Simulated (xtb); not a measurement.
# GFN2-xTB run of GeNH2F2 (SMILES [NH2][Ge]([F])[F])

Wanted: a geometry optimisation of GeNH2F2. 

The results are computed with xtb 6.7.1.

3 further runs of the same task are left out: 3 set aside as unsound or not needed.

## 1. The system as given

The species is GeNH2F2 (6 atoms), meant as a doublet with charge 0. As SMILES, `[NH2][Ge]([F])[F]`. Geometry: relaxed at PBE0-D4/def2-TZVP. This is one conformer, not always the lowest. The run starts from this shape.

Bond lengths: N1–Ge2 1.835 Å, Ge2–F3 1.736 Å, Ge2–F4 1.736 Å, N1–H5 1.013 Å, N1–H6 1.013 Å. Angles: N1–Ge2–F3 105.1°, N1–Ge2–F4 105.2°, F3–Ge2–F4 106.0°, Ge2–N1–H5 113.8°, Ge2–N1–H6 113.8°, H5–N1–H6 109.2°.

## 2. A geometry optimisation at GFN2-xTB

Input file xtb.inp:

```
$opt
   microcycle=50
   hlow=0.05
$end
```

Input file coord:

```
$coord
     -0.396842486171      1.609479740344     -0.638538457511  n
     -0.119619663689     -1.469073089284      0.935036486465  ge
      2.892792751577     -1.497796926378      2.235734978045  f
     -0.076344935435     -3.673438613660     -1.494962337191  f
     -0.224499463606      3.102174406186      0.548587493979  h
     -1.996117705442      1.807712010817     -1.672785565519  h
$end
```

Command:

```
xtb --wbo -o --uhf 1 --gfn2 -I xtb.inp -- coord > run.log
```

The log of the run:

```text
* xtb version 6.7.1
[...]
          :  # basis functions                  24          :
[...]
          :  # electrons                        25          :
[...]
          :  Hamiltonian                  GFN2-xTB          :
[...]
          :  net charge                          0          :
          :  unpaired electrons                  1          :
[...]
   *** convergence criteria satisfied after 13 iterations ***
[...]
   *** GEOMETRY OPTIMIZATION CONVERGED AFTER 8 ITERATIONS ***
[...]
   *** convergence criteria satisfied after 3 iterations ***
[...]
         ::                     SUMMARY                     ::
         :::::::::::::::::::::::::::::::::::::::::::::::::::::
         :: total energy             -15.407620498342 Eh    ::
         :: gradient norm              0.000404080336 Eh/a0 ::
         :: HOMO-LUMO gap              7.025423028722 eV    ::
         ::.................................................::
         :: SCC energy               -15.451730329725 Eh    ::
         :: -> isotropic ES            0.014048038651 Eh    ::
         :: -> anisotropic ES          0.001324776967 Eh    ::
         :: -> anisotropic XC          0.002380824733 Eh    ::
         :: -> dispersion             -0.002460465222 Eh    ::
         :: repulsion energy           0.044109831382 Eh    ::
         :: add. restraining           0.000000000000 Eh    ::
         :: total charge               0.000000000000 e     ::
         :::::::::::::::::::::::::::::::::::::::::::::::::::::
[...]
        13        1.0000           -0.4096646             -11.1475 (HOMO)
        14                         -0.1514850              -4.1221 (LUMO)
[...]
     #   Z          covCN         q      C6AA      α(0)
     1   7 n        2.548    -0.319    28.231     7.891
     2  32 ge       2.249     0.433   233.175    31.282
     3   9 f        0.710    -0.256    11.845     4.064
     4   9 f        0.710    -0.256    11.845     4.064
     5   1 h        0.860     0.199     1.110     1.651
     6   1 h        0.860     0.199     1.111     1.651
[...]
     #   Z sym  total        # sym  WBO       # sym  WBO       # sym  WBO
 ---------------------------------------------------------------------------
     1   7 n    3.193 --     2 ge   1.095     6 h    0.936     5 h    0.936
                             4 f    0.113     3 f    0.113
     2  32 ge   3.245 --     1 n    1.095     4 f    1.054     3 f    1.054
     3   9 f    1.231 --     2 ge   1.054     1 n    0.113
     4   9 f    1.231 --     2 ge   1.054     1 n    0.113
     5   1 h    0.960 --     1 n    0.936
     6   1 h    0.960 --     1 n    0.936
 ---------------------------------------------------------------------------
[...]
molecular dipole:
                 x           y           z       tot (Debye)
 q only:       -1.168       1.110       0.283
   full:       -1.557       1.263       0.504       5.256
molecular quadrupole (traceless):
[...]
          | TOTAL ENERGY              -15.407620498342 Eh   |
          | GRADIENT NORM               0.000404080336 Eh/α |
          | HOMO-LUMO GAP               7.025423028722 eV   |
           -------------------------------------------------
[...]
```

Standard error:

```text
normal termination of xtb
```

It took 0.081 s on 1 thread of AMD EPYC 7R43 (Zen 3), shared host.

Step by step:

```tsv
step	energy from the first frame kept (eV)
0	0.0000
1	-0.0912
2	-0.1326
3	-0.1344
4	-0.1376
5	-0.1378
6	-0.1381
7	-0.1382
```

After the run. Bond lengths: N1–Ge2 1.881 Å, Ge2–F3 1.814 Å, Ge2–F4 1.814 Å, N1–H5 1.013 Å, N1–H6 1.013 Å. Angles: N1–Ge2–F3 98.9°, N1–Ge2–F4 98.9°, F3–Ge2–F4 101.6°, Ge2–N1–H5 114.8°, Ge2–N1–H6 114.8°, H5–N1–H6 109.2°.

## 3. Summary of results

Level: GFN2-xTB.

| quantity | value |
| --- | --- |
| total energy at the end | -15.40762 Eh |
| dipole moment | 5.26 D |
| HOMO energy (partly filled) | -11.15 eV |
| LUMO energy | -4.12 eV |
| dispersion energy | -6.46 kJ/mol |
| mean polarisability (D4 model) | 50.6 bohr³ |

At the final geometry: Bond lengths: N1–Ge2 1.881 Å, Ge2–F3 1.814 Å, Ge2–F4 1.814 Å, N1–H5 1.013 Å, N1–H6 1.013 Å. Angles: N1–Ge2–F3 98.9°, N1–Ge2–F4 98.9°, F3–Ge2–F4 101.6°, Ge2–N1–H5 114.8°, Ge2–N1–H6 114.8°, H5–N1–H6 109.2°. The optimisation took 8 steps and changed the energy by -0.138 eV. Mulliken charges run from -0.32 on N1 to +0.43 on Ge2.
